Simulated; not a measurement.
# YNbN2: from a guess to a relaxed structure

The task: take a trial cell of YNbN2 to zero force and stress.

Method: DFT PBE, scalar-relativistic, plane waves, PAW.

2 further runs of the same task are left out: 1 that didn't finish, 1 set aside as unsound or not needed.

### Step 1. The system as given

Symmetry: P4/mmm, No. 123, tetragonal system. Conventional cell: a = 4.006 Å, b = 4.006 Å, c = 3.488 Å, α = 90.00°, β = 90.00°, γ = 90.00°. Around Y (site symmetry 4/mmm) lie 8 N at 2.66 Å. Nb (site symmetry 4/mmm) is surrounded by 4 N at 2.00 Å. Around N (site symmetry mmm) lie 2 Nb at 2.00 Å and 4 Y at 2.66 Å.

Structure file:

```
CELL_PARAMETERS angstrom
4.00595 0.00000 0.00000
0.00000 4.00595 0.00000
0.00000 0.00000 3.48776
ATOMIC_POSITIONS crystal
Y 0.50000 0.50000 0.50000
Nb 0.00000 0.00000 0.00000
N 0.50000 0.00000 0.00000
N 0.00000 0.50000 0.00000
```

A structure generator made this guess: species swapped into a database cell of SrFeO2 (P4/mmm, No. 123), with Y on the Sr sites, Nb on the Fe sites and N on the O sites. The dimensions are guesses.

### Step 2. Probe: one point on a coarse mesh

Contents of input.yaml:

```yaml
crystal:
  lattice:
    - [4.0059468, 0.0, 0.0]
    - [0.0, 4.0059468, 0.0]
    - [0.0, 0.0, 3.48776229]
  atoms:
    - { symbol: "Y", position: [0.5, 0.5, 0.5] }
    - { symbol: Nb, position: [0.0, 0.0, 0.0] }
    - { symbol: "N", position: [0.5, 0.0, 0.0] }
    - { symbol: "N", position: [0.0, 0.5, 0.0] }
basis:
  ecutwfc: 420
kpoints:
  mp_grid: { grid: [4, 4, 6] }
hamiltonian:
  xc: pbe
scf:
  occupations: { method: gaussian, width: 0.1 }
  lower_state_search: "off"
output:
  forces: true
  stress: true
  eigenvalues: true
```

Run with:

```bash
$ dft run input.yaml --threads 1 --pin off --max-ram 2560MiB --backend cpu --events-out ev --progress --plain --runs-dir out
```

Output (excerpt; [...] marks lines left out):

```text
[...]
SCF converged after 7 iterations
Free energy (F): -9173.574817 eV
[...]
E sigma→0 (E₀):  -9173.573173 eV
Entropy (-TS):   -0.003289 eV (-0.822 meV/atom)
Fermi energy:    13.588544 eV
[...]
--- Forces (eV/Å), atoms counted from 1 ---
  atom   1  Y     -0.00000000    -0.00000000    -0.00000000
  atom   2  Nb     0.00000000     0.00000000     0.00000000
  atom   3  N      0.00000000    -0.00000000    -0.00000000
  atom   4  N      0.00000000     0.00000000     0.00000000
[...]
--- Stress (GPa, compression-positive) ---
       13.784156       0.000000      -0.000000
        0.000000      13.784156      -0.000000
       -0.000000      -0.000000     -13.986230
  P = ⅓ Tr σ = 4.5274 GPa (45.274 kbar)
--- Band table (eV; the first three rows and the last of 24) ---
  k-point 0: bands = ["-41.1452", "-28.6637", "-17.4258", "-17.4258", "-17.1238", "-8.5989", "-8.5989", "-8.5514", "-1.1920", "-0.3506", "10.8929", "11.0303", "11.0303", "11.6699", "12.3963", "13.1797", "13.1797", "13.3023", "14.4351", "14.4351", "15.2031"]
[...]
```

Run time: 3.8 s. Hardware: 1 thread of Intel Xeon at 2.50GHz (Skylake/Cascade Lake), shared host; peak memory 0.36 GiB.

From the probe: pressure 4.5 GPa, largest force 0.00 eV/Å, gap on this mesh none (metal). A guess like this is first relaxed loosely on the coarse mesh.

### Step 3. Coarse relaxation

Changes to input.yaml since step 2:

```diff
@@ -23 +23,6 @@
   eigenvalues: true
+relax:
+  adjacent_minimum: "off"
+  f_tol: 0.04
+  max_steps: 70
+  cell: { stress_tol: 0.4 }
```

Run with:

```bash
$ dft run input.yaml --threads 1 --pin off --max-ram 2560MiB --backend cpu --events-out ev --progress --plain --runs-dir out
```

Output:

```text
Warning: RAYON_NUM_THREADS=1 ignored (pool sized by the plan → 1); use --threads N
Engine: dft, x86_64-unknown-linux-gnu
Pseudopotentials: kind: paw
Pseudopotential: Y, paw, valence charge 11, recommended cutoff 420 eV (normal), Y.paw
Pseudopotential: Nb, paw, valence charge 13, recommended cutoff 420 eV (normal), Nb.paw
Pseudopotential: N, paw, valence charge 5, recommended cutoff 420 eV (normal), N.paw
Functional definition: PBE
  parameter kappa = 0.804
  parameter beta = 0.06672455060314922
  exchange = pbe_x(kappa = kappa, mu = beta*pi^2/3)
  correlation = pbe_c(beta = beta)
Crystal: 4 atoms, lattice volume = 55.970 Å³
Basis set: ecut = 420 eV, 1067 PW (Γ), exchange–correlation on 54×54×48 points (8 copies of the dense FFT grid, shifted against one another)
Bands: 21, of which v1, the nominal top of the filled ones, is band 17 counted from 1 (16 counted from 0)
Symmetry: 16 space group operations
Space group: P4/mmm (ITA 123), of the structure as read, at distance tolerance 3.8e-5 Å
k-points: 24 of 96
Non-local potential: Y, projectors of the file, l = 0: 3, l = 1: 2, l = 2: 2, l = 3: 1
Non-local potential: Nb, projectors of the file, l = 0: 3, l = 1: 2, l = 2: 2, l = 3: 1
Non-local potential: N, projectors of the file, l = 0: 2, l = 1: 2, l = 2: 1
PAW form: soft (Blöchl's): semilocal exchange-correlation on the pseudo side does not see the compensation charge
PAW one-centre angular grid: Y, 590 points (default); XC on 64 Gauss nodes
PAW one-centre angular grid: Nb, 590 points (default); XC on 64 Gauss nodes
PAW one-centre angular grid: N, 110 points (default); XC on 64 Gauss nodes
Initial density: superposition of atomic densities (neutral atoms: chi_scale 0, normalization atom), corrected by the library's trained network
Initial wavefunctions: pseudopotential atomic-orbital guess
Functional: x = pbe(κ = 0.804, μ = 0.2195149727645171), c = pbe(β = 0.06672455060314922)
SCF iter   1: F=—  HF=-9173.601964 eV  |F-HF|=—  |Δ(HF+E_count)|=         —  Δρ=1.18e-2  dr2=1.18e-1  ethr=1.77e-3  ⟨swp⟩=4.8  Hψ=2260  notcnv=0
preconditioner: auto → Resta (q_TF=auto, 2.511 Å⁻¹)  ε∞=4.8  [insulator: Δε(μ)=0.141 eV  Ē_g=12.426 eV  σ=0.100 eV  W_gap=0.67  n_scr=18 (ndim 8)  ℏωp=24.3 eV  f_vac=0.000  D(μ)=0.65/eV (n_scr^D=0)  ε∞_Penn≈4.8]
SCF iter   2: F=—  HF=-9173.579128 eV  |F-HF|=—  |Δ(HF+E_count)|=   2.28e-2  Δρ=5.75e-3  dr2=1.46e-2  ethr=3.46e-4  ⟨swp⟩=2.0  Hψ=917  notcnv=0
SCF iter   3: F=—  HF=-9173.576231 eV  |F-HF|=—  |Δ(HF+E_count)|=   2.90e-3  Δρ=2.36e-3  dr2=3.40e-3  ethr=4.30e-5  ⟨swp⟩=2.0  Hψ=693  notcnv=0
SCF iter   4: F=—  HF=-9173.575071 eV  |F-HF|=—  |Δ(HF+E_count)|=   1.16e-3  Δρ=6.36e-4  dr2=2.43e-4  ethr=1.00e-5  ⟨swp⟩=2.4  Hψ=769  notcnv=0
SCF iter   5: F=—  HF=-9173.575029 eV  |F-HF|=—  |Δ(HF+E_count)|=   4.22e-5  Δρ=1.42e-4  dr2=1.96e-5  ethr=7.14e-7  ⟨swp⟩=2.0  Hψ=717  notcnv=0
SCF iter   6: F=—  HF=-9173.574817 eV  |F-HF|=—  |Δ(HF+E_count)|=   2.11e-4  Δρ=4.29e-5  dr2=1.44e-6  ethr=5.76e-8  ⟨swp⟩=2.4  Hψ=759  notcnv=0
SCF iter   7: F=-9173.574817 eV  HF=-9173.574817 eV  |F-HF|=4.88e-8  |Δ(HF+E_count)|=   2.14e-7  Δρ=9.28e-6  dr2=6.29e-8  ethr=2.94e-10  ⟨swp⟩=3.0  Hψ=1939  notcnv=0
SCF 1 converged in 7 iterations: F = -9173.574817 eV  dr2 = 6.29e-8
relax step   1: F+E_penalty+E_count = -9173.57481704 eV  Δ(F+E_penalty+E_count) = +0.000e0 eV  max|allowed force component| = 1.189e-28 eV/Å  Δτ_max = 0.0000 Å  P = +4.527 GPa  Ω = 55.970 Å³  (7 SCF iters, dr2 threshold 1.00e-7 eV, accepted)
Crystal: 4 atoms, lattice volume = 55.299 Å³
Basis set: ecut = 420 eV, 1083 PW (Γ), exchange–correlation on 54×54×48 points (8 copies of the dense FFT grid, shifted against one another)
Initial density: handed on by an earlier stage of this run
Initial wavefunctions: those handed on with the density
iter 1 solved again at ethr=6.40e-5 eV; its pass at ethr=3.10e-3 eV (dr2=2.18e-2 eV) is discarded
SCF iter   1: F=—  HF=-9173.840034 eV  |F-HF|=—  |Δ(HF+E_count)|=         —  Δρ=7.31e-3  dr2=2.25e-2  ethr=6.40e-5  ⟨swp⟩=1.2  Hψ=3277  notcnv=0
preconditioner: auto → Resta (q_TF=auto, 2.516 Å⁻¹)  ε∞=5.0  [insulator: Δε(μ)=0.305 eV  Ē_g=12.251 eV  σ=0.100 eV  W_gap=0.90  n_scr=18 (ndim 8)  ℏωp=24.5 eV  f_vac=0.000  D(μ)=0.56/eV (n_scr^D=0)  ε∞_Penn≈5.0]
SCF iter   2: F=—  HF=-9173.835895 eV  |F-HF|=—  |Δ(HF+E_count)|=   4.14e-3  Δρ=3.15e-3  dr2=3.10e-3  ethr=6.40e-5  ⟨swp⟩=2.0  Hψ=638  notcnv=0
SCF iter   3: F=—  HF=-9173.835490 eV  |F-HF|=—  |Δ(HF+E_count)|=   4.06e-4  Δρ=7.27e-4  dr2=1.49e-4  ethr=9.11e-6  ⟨swp⟩=2.1  Hψ=668  notcnv=0
SCF iter   4: F=—  HF=-9173.835316 eV  |F-HF|=—  |Δ(HF+E_count)|=   1.73e-4  Δρ=1.02e-4  dr2=3.56e-6  ethr=4.37e-7  ⟨swp⟩=2.8  Hψ=888  notcnv=0
iter 5 did not close the SCF: its close was put off for the readings that it lacked (scf_convergence_deferred on its scf_iter line)
SCF iter   5: F=-9173.835318 eV  HF=-9173.835318 eV  |F-HF|=3.67e-8  |Δ(HF+E_count)|=   2.10e-6  Δρ=1.47e-5  dr2=1.05e-7  ethr=1.05e-8  ⟨swp⟩=2.2  Hψ=713  notcnv=0
SCF iter   6: F=-9173.835318 eV  HF=-9173.835318 eV  |F-HF|=4.95e-10  |Δ(HF+E_count)|=   4.87e-8  Δρ=2.55e-6  dr2=3.16e-9  ethr=3.08e-10  ⟨swp⟩=2.1  Hψ=1663  notcnv=0
SCF 2 converged in 6 iterations: F = -9173.835318 eV  dr2 = 3.16e-9
relax step   2: F+E_penalty+E_count = -9173.83531837 eV  Δ(F+E_penalty+E_count) = -2.605e-1 eV  max|allowed force component| = 1.124e-29 eV/Å  Δτ_max = 0.0000 Å  P = -0.375 GPa  Ω = 55.299 Å³  energy of the carried Pulay correction = +7.567e-4 eV  (6 SCF iters, dr2 threshold 4.00e-7 eV, accepted)
Crystal: 4 atoms, lattice volume = 54.605 Å³
Basis set: ecut = 420 eV, 1075 PW (Γ), exchange–correlation on 54×54×48 points (8 copies of the dense FFT grid, shifted against one another)
iter 1 solved again at ethr=3.99e-6 eV; its pass at ethr=3.10e-3 eV (dr2=1.36e-3 eV) is discarded
SCF iter   1: F=—  HF=-9173.849662 eV  |F-HF|=—  |Δ(HF+E_count)|=         —  Δρ=1.75e-3  dr2=1.26e-3  ethr=3.99e-6  ⟨swp⟩=2.1  Hψ=3330  notcnv=0
preconditioner: auto → Resta (q_TF=auto, 2.521 Å⁻¹)  ε∞=5.0  [insulator: Δε(μ)=0.298 eV  Ē_g=12.266 eV  σ=0.100 eV  W_gap=0.92  n_scr=18 (ndim 8)  ℏωp=24.6 eV  f_vac=0.000  D(μ)=0.62/eV (n_scr^D=0)  ε∞_Penn≈5.0]
SCF iter   2: F=—  HF=-9173.849473 eV  |F-HF|=—  |Δ(HF+E_count)|=   1.89e-4  Δρ=9.09e-4  dr2=2.39e-4  ethr=3.72e-6  ⟨swp⟩=2.2  Hψ=638  notcnv=0
SCF iter   3: F=—  HF=-9173.849255 eV  |F-HF|=—  |Δ(HF+E_count)|=   2.19e-4  Δρ=1.75e-4  dr2=1.02e-5  ethr=7.02e-7  ⟨swp⟩=2.8  Hψ=833  notcnv=0
SCF iter   4: F=—  HF=-9173.849258 eV  |F-HF|=—  |Δ(HF+E_count)|=   3.30e-6  Δρ=5.10e-5  dr2=1.21e-6  ethr=3.01e-8  ⟨swp⟩=2.2  Hψ=769  notcnv=0
SCF iter   5: F=—  HF=-9173.849258 eV  |F-HF|=—  |Δ(HF+E_count)|=   1.30e-7  Δρ=3.18e-5  dr2=6.12e-7  ethr=1.18e-9  ⟨swp⟩=5.4  Hψ=2086  notcnv=0
SCF iter   6: F=-9173.849258 eV  HF=-9173.849258 eV  |F-HF|=6.96e-8  |Δ(HF+E_count)|=   5.79e-8  Δρ=1.31e-5  dr2=1.02e-7  ethr=1.18e-9  ⟨swp⟩=3.8  Hψ=1490  notcnv=0
SCF 3 converged in 6 iterations: F = -9173.849258 eV  dr2 = 1.02e-7
relax step   3: F+E_penalty+E_count = -9173.84925780 eV  Δ(F+E_penalty+E_count) = -1.394e-2 eV  max|allowed force component| = 2.305e-30 eV/Å  Δτ_max = 0.0000 Å  P = +0.070 GPa  Ω = 54.605 Å³  energy of the carried Pulay correction = +2.009e-3 eV  (6 SCF iters, dr2 threshold 4.00e-7 eV, accepted)
Crystal: 4 atoms, lattice volume = 54.696 Å³
iter 1 solved again at ethr=5.16e-8 eV; its pass at ethr=3.10e-3 eV (dr2=1.76e-5 eV) is discarded
SCF iter   1: F=—  HF=-9173.849609 eV  |F-HF|=—  |Δ(HF+E_count)|=         —  Δρ=2.33e-4  dr2=2.15e-5  ethr=5.16e-8  ⟨swp⟩=3.2  Hψ=3170  notcnv=0
preconditioner: auto → Resta (q_TF=auto, 2.520 Å⁻¹)  ε∞=5.0  [insulator: Δε(μ)=0.298 eV  Ē_g=12.264 eV  σ=0.100 eV  W_gap=0.93  n_scr=18 (ndim 8)  ℏωp=24.6 eV  f_vac=0.000  D(μ)=0.62/eV (n_scr^D=0)  ε∞_Penn≈5.0]
SCF iter   2: F=—  HF=-9173.849398 eV  |F-HF|=—  |Δ(HF+E_count)|=   2.11e-4  Δρ=1.19e-4  dr2=4.09e-6  ethr=5.16e-8  ⟨swp⟩=2.1  Hψ=712  notcnv=0
SCF iter   3: F=-9173.849398 eV  HF=-9173.849398 eV  |F-HF|=7.09e-8  |Δ(HF+E_count)|=   2.45e-7  Δρ=2.67e-5  dr2=2.71e-7  ethr=1.18e-9  ⟨swp⟩=3.0  Hψ=2003  notcnv=0
SCF 4 converged in 3 iterations: F = -9173.849398 eV  dr2 = 2.71e-7
relax step   4: F+E_penalty+E_count = -9173.84939765 eV  Δ(F+E_penalty+E_count) = -1.398e-4 eV  max|allowed force component| = 5.744e-30 eV/Å  Δτ_max = 0.0000 Å  P = +0.002 GPa  Ω = 54.696 Å³  energy of the carried Pulay correction = +1.844e-3 eV  (3 SCF iters, dr2 threshold 4.00e-7 eV, accepted)
Basis set: ecut = 420 eV, 1075 PW (Γ), exchange–correlation on 60×60×48 points (8 copies of the dense FFT grid, shifted against one another)
Initial wavefunctions: pseudopotential atomic-orbital guess (no wavefunctions were taken with the density)
iter 1 solved again at ethr=5.78e-8 eV; its pass at ethr=3.10e-3 eV (dr2=1.96e-5 eV) is discarded
SCF iter   1: F=—  HF=-9173.850258 eV  |F-HF|=—  |Δ(HF+E_count)|=         —  Δρ=2.40e-4  dr2=2.97e-6  ethr=5.78e-8  ⟨swp⟩=2.9  Hψ=3460  notcnv=0
SCF iter   2: F=—  HF=-9173.850417 eV  |F-HF|=—  |Δ(HF+E_count)|=   1.59e-4  Δρ=1.27e-4  dr2=8.02e-7  ethr=8.73e-9  ⟨swp⟩=2.0  Hψ=810  notcnv=0
SCF iter   3: F=—  HF=-9173.850423 eV  |F-HF|=—  |Δ(HF+E_count)|=   6.02e-6  Δρ=1.36e-5  dr2=9.14e-8  ethr=2.36e-9  ⟨swp⟩=2.0  Hψ=721  notcnv=0
SCF iter   4: F=—  HF=-9173.850423 eV  |F-HF|=—  |Δ(HF+E_count)|=  2.82e-10  Δρ=3.34e-6  dr2=5.05e-9  ethr=2.69e-10  ⟨swp⟩=2.0  Hψ=716  notcnv=0
SCF iter   5: F=-9173.850423 eV  HF=-9173.850423 eV  |F-HF|=1.31e-10  |Δ(HF+E_count)|=  5.04e-10  Δρ=9.14e-7  dr2=2.23e-10  ethr=7.53e-12  ⟨swp⟩=4.1  Hψ=1629  notcnv=0
SCF 5 converged in 5 iterations: F = -9173.850423 eV  dr2 = 2.23e-10
relax step   5: F+E_penalty+E_count = -9173.85042294 eV  Δ(F+E_penalty+E_count) = -1.025e-3 eV  max|allowed force component| = 4.437e-30 eV/Å  Δτ_max = 0.0000 Å  P = +0.007 GPa  Ω = 54.696 Å³  stress off target by 1.49e-1 GPa  SCF on the basis re-selected at this cell (its energy is not comparable with the rows above)  (5 SCF iters)
basis re-selected at this cell: Δ(F+E_penalty+E_count) = -1.025e-3 eV, ΔP = +0.005 GPa vs the last step (what re-selecting the basis moved, of the pressure what is left beyond the Pulay correction that the steps carried, after the strain that the cell walked since its last selection, with what the two solves' SCF thresholds leave and, on support functions, any second-order correction that the steps lacked; it is no measure of the basis error at this ecutwfc). The dense FFT grid was sized anew with the basis: this SCF ran on 30×30×24 points, the steps before it on 27×27×24, so part of this shift can come from that change (see relax.cell in the input reference). This SCF's stress stands 1.49e-1 GPa from its target on what of the cell is left free (relax.cell.stress_tol is 4.00e-1 GPa) and its largest allowed force component is 4.44e-30 eV/Å (relax.f_tol is 4.00e-2 eV/Å): within both
SCF converged after 5 iterations
Free energy (F): -9173.850423 eV
Harris-Foulkes:  -9173.850423 eV  (|F-HF|=1.31e-10)
Internal energy: -9173.847309 eV  (E = F + TS)
E sigma→0 (E₀):  -9173.848866 eV
Entropy (-TS):   -0.003114 eV (-0.779 meV/atom)
Fermi energy:    13.856782 eV
--- Per-component energies (eV) ---
  E_band       = -134.798714
  E_kinetic    = 961.196655
  E_local      = -1579.840835  (includes V_loc(G=0)·N_el)
  E_nonlocal   = 257.132860
  E_hartree    = 495.650848
  E_xc         = -471.275329
  E_vxc        = -567.732352  (∫ρ·V_xc dr)
  E_paw        = -6151.530907  (= ΣΔE_a)
  E_vpaw       = -196.856961  (= ΣTr[D̂ρ^β])
  E_aug_tail   = 0.000198  (compensation charges beyond the density's cutoff)
  E_ewald      = -2685.180798
  E_smearing   = -0.003114  (= −TS)
  E_closure    = -0.000000  (closes the sum)
  Σ components = -9173.850423   (vs F -9173.850423, Δ=0.00e0)
--- Forces (eV/Å), atoms counted from 1 ---
  atom   1  Y      0.00000000    -0.00000000     0.00000000
  atom   2  Nb     0.00000000     0.00000000     0.00000000
  atom   3  N     -0.00000000     0.00000000     0.00000000
  atom   4  N      0.00000000    -0.00000000     0.00000000
  max |Σ_I F_I| component: 7.49e-30 eV/Å
--- Stress (GPa, compression-positive) ---
        0.085225      -0.000000       0.000000
       -0.000000       0.085225       0.000000
        0.000000       0.000000      -0.149056
  P = ⅓ Tr σ = 0.0071 GPa (0.071 kbar)
--- Band table (eV; the first three rows and the last of 24) ---
  k-point 0: bands = ["-40.8861", "-28.2092", "-17.1318", "-17.1318", "-16.7444", "-8.1540", "-8.1540", "-8.0075", "-0.7891", "0.0061", "11.2638", "11.2638", "11.3405", "12.5237", "13.1022", "13.2699", "13.2699", "13.3290", "14.9781", "15.2147", "15.2147"]
  k-point 1: bands = ["-40.8808", "-28.1915", "-17.1242", "-17.1242", "-16.8111", "-8.2357", "-8.1294", "-8.1294", "-0.5547", "0.1019", "10.6462", "10.9039", "10.9039", "12.1483", "13.1938", "13.1938", "13.4406", "13.5473", "14.8273", "14.8273", "15.8502"]
  k-point 2: bands = ["-40.8703", "-28.1560", "-17.1089", "-17.1089", "-16.9422", "-8.6578", "-8.0796", "-8.0796", "-0.0922", "0.3069", "9.5651", "10.2394", "10.2394", "10.8143", "13.2085", "13.2085", "14.0512", "14.0512", "14.0942", "15.6534", "18.1296"]
  k-point 23: bands = ["-40.8627", "-28.1288", "-17.1698", "-17.1698", "-16.9985", "-8.7437", "-8.1588", "-8.1588", "1.1447", "1.1447", "8.8831", "8.9729", "9.0785", "9.6277", "9.6277", "13.6471", "14.3199", "17.3583", "17.3583", "17.7372", "17.7372"]
--- Relaxed structure (4 steps of the walk, 4 accepted, 1 SCFs on fresh bases) ---
  F+E_penalty+E_count = -9173.85042294 eV   max|allowed force component| = 4.437e-30 eV/Å   (the final SCF, on the basis selected at the relaxed cell)
  cell:  # Å, volume = 54.6959 Å³
    - [4.094092279096952, -1.2605882930206465e-34, -2.0957278688401295e-33]
    - [-2.5211765860412926e-35, 4.094092279096952, -1.9854265615075178e-34]
    - [-1.4734290677661422e-33, -1.7286040570459614e-34, 3.2631703005589685]
  atoms:
    - { symbol: Y, position: [0.5, 0.5, 0.49999999999999994] }
    - { symbol: Nb, position: [7.536644497255837e-35, 1.1094278739769846e-34, 2.3214899454813232e-35] }
    - { symbol: N, position: [0.5, -4.6949973507276654e-38, -5.6891333158716805e-36] }
    - { symbol: N, position: [1.3034486394958119e-34, 0.5, 2.5371916825759873e-35] }
```

Wall time 21 s (1 thread of Intel Xeon at 2.50GHz (Skylake/Cascade Lake), shared host); peak memory 0.38 GiB.

The steps of the relaxation:

| step | energy from step 1 (eV/cell) | largest force component (eV/Å) | pressure (GPa) | volume (Å³) |
| --- | --- | --- | --- | --- |
| 1 | 0.0000 | 0.0000 | 4.53 | 55.97 |
| 2 | -0.2605 | 0.0000 | -0.37 | 55.30 |
| 3 | -0.2744 | 0.0000 | 0.07 | 54.61 |
| 4 | -0.2746 | 0.0000 | 0.00 | 54.70 |
| 5 | -0.2756 | 0.0000 | 0.01 | 54.70 |

Step 1 is the start. Step 5 repeats the geometry before it on a plane-wave basis chosen anew for that cell, so its energy need not be comparable with the rows above.

|  | before | after | change |
| --- | --- | --- | --- |
| a (Å) | 4.006 | 4.094 | +2.2 % |
| b (Å) | 4.006 | 4.094 | +2.2 % |
| c (Å) | 3.488 | 3.263 | -6.4 % |
| volume (Å³/atom) | 13.99 | 13.67 | -2.3 % |
| shortest distance (Å) | 2.003 | 2.047 | +2.2 % |
| space group (0.01 Å) | P4/mmm | P4/mmm | same |

The run keeps the 16 symmetry operations of the start, so it could not have lowered the symmetry.

### Step 4. Final relaxation

The end of the coarse run is made exact in the group found at a tolerance of 0.06 Å and reduced to its primitive cell.

Contents of input.yaml:

```yaml
crystal:
  lattice:
    - [4.0940922791, 0.0, 0.0]
    - [0.0, 4.0940922791, 0.0]
    - [0.0, 0.0, 3.2631703006]
  atoms:
    - { symbol: "Y", position: [0.5, 0.5, 0.5] }
    - { symbol: Nb, position: [0.0, 0.0, 0.0] }
    - { symbol: "N", position: [0.5, 0.0, 0.0] }
    - { symbol: "N", position: [0.0, 0.5, 0.0] }
basis:
  ecutwfc: 420
kpoints:
  mp_grid: { grid: [12, 12, 14] }
hamiltonian:
  xc: pbe
scf:
  occupations: { method: gaussian, width: 0.1 }
output:
  forces: true
  stress: true
  eigenvalues: true
relax:
  adjacent_minimum: "off"
  f_tol: 0.01
  max_steps: 80
  cell: { stress_tol: 0.05 }
```

Run with:

```bash
$ dft run input.yaml --threads 1 --pin off --max-ram 2560MiB --backend cpu --events-out ev --progress --plain --runs-dir out
```

Output (excerpt; [...] marks lines left out):

```text
Warning: RAYON_NUM_THREADS=1 ignored (pool sized by the plan → 1); use --threads N
[...]
[... 5 set-up lines as earlier in the session ...]
[...]
Crystal: 4 atoms, lattice volume = 54.696 Å³
Basis set: ecut = 420 eV, 1075 PW (Γ), exchange–correlation on 60×60×48 points (8 copies of the dense FFT grid, shifted against one another)
Bands: 21, of which v1, the nominal top of the filled ones, is band 17 counted from 1 (16 counted from 0)
[... 2 set-up lines as earlier in the session ...]
k-points: 224 of 2016
[...]
--- Stress (GPa, compression-positive) ---
       -0.024398       0.000000       0.000000
        0.000000      -0.024398      -0.000000
        0.000000      -0.000000       0.004930
  P = ⅓ Tr σ = -0.0146 GPa (-0.146 kbar)
--- Band table (eV; the first three rows and the last of 224) ---
[... band rows left out ...]
[...]
--- Relaxed structure (3 steps of the walk, 2 accepted, 1 SCFs on fresh bases) ---
  F+E_penalty+E_count = -9173.83697188 eV   max|allowed force component| = 2.712e-30 eV/Å   (the final SCF, on the basis selected at the relaxed cell)
  cell:  # Å, volume = 54.7635 Å³
    - [4.094574426535941, 3.115810529019382e-34, 6.491271935457046e-35]
    - [3.115810529019382e-34, 4.094574426535941, -9.736907903185569e-36]
    - [5.17382715114525e-35, -7.760740726717874e-36, 3.2664328356316017]
  atoms:
    - { symbol: Y, position: [0.5, 0.5, 0.5] }
    - { symbol: Nb, position: [6.43148020694042e-37, -2.6644703714467455e-36, -1.0969026953927976e-36] }
    - { symbol: N, position: [0.5, 5.788332186246375e-36, 1.8065573127733594e-36] }
    - { symbol: N, position: [4.593914433528895e-37, 0.5, -4.773057705732206e-37] }
```

Run time: 2 min. Hardware: 1 thread of Intel Xeon at 2.50GHz (Skylake/Cascade Lake), shared host; peak memory 0.54 GiB.

Relaxation path:

| step | energy from step 1 (eV/cell) | largest force component (eV/Å) | pressure (GPa) | volume (Å³) |
| --- | --- | --- | --- | --- |
| 1 | 0.0000 | 0.0000 | 0.15 | 54.70 |
| 2 | 0.0006 | 0.0000 | -0.25 | 54.88 |
| 3 | 0.0001 | 0.0000 | -0.02 | 54.76 |
| 4 | 0.0000 | 0.0000 | -0.01 | 54.76 |

Step 1 is the start. Step 4 repeats the geometry before it on a plane-wave basis chosen anew for that cell, so its energy need not be comparable with the rows above. Step 2 was tried and not accepted.

|  | before | after | change |
| --- | --- | --- | --- |
| a (Å) | 4.094 | 4.095 | 0.0 % |
| b (Å) | 4.094 | 4.095 | 0.0 % |
| c (Å) | 3.263 | 3.266 | +0.1 % |
| volume (Å³/atom) | 13.67 | 13.69 | +0.1 % |
| shortest distance (Å) | 2.047 | 2.047 | 0.0 % |
| space group (0.01 Å) | P4/mmm | P4/mmm | same |

Forces and stress were held to the start's 16 operations: a distortion of lower symmetry was not tested.

(Part 1 of 2 ends here.)
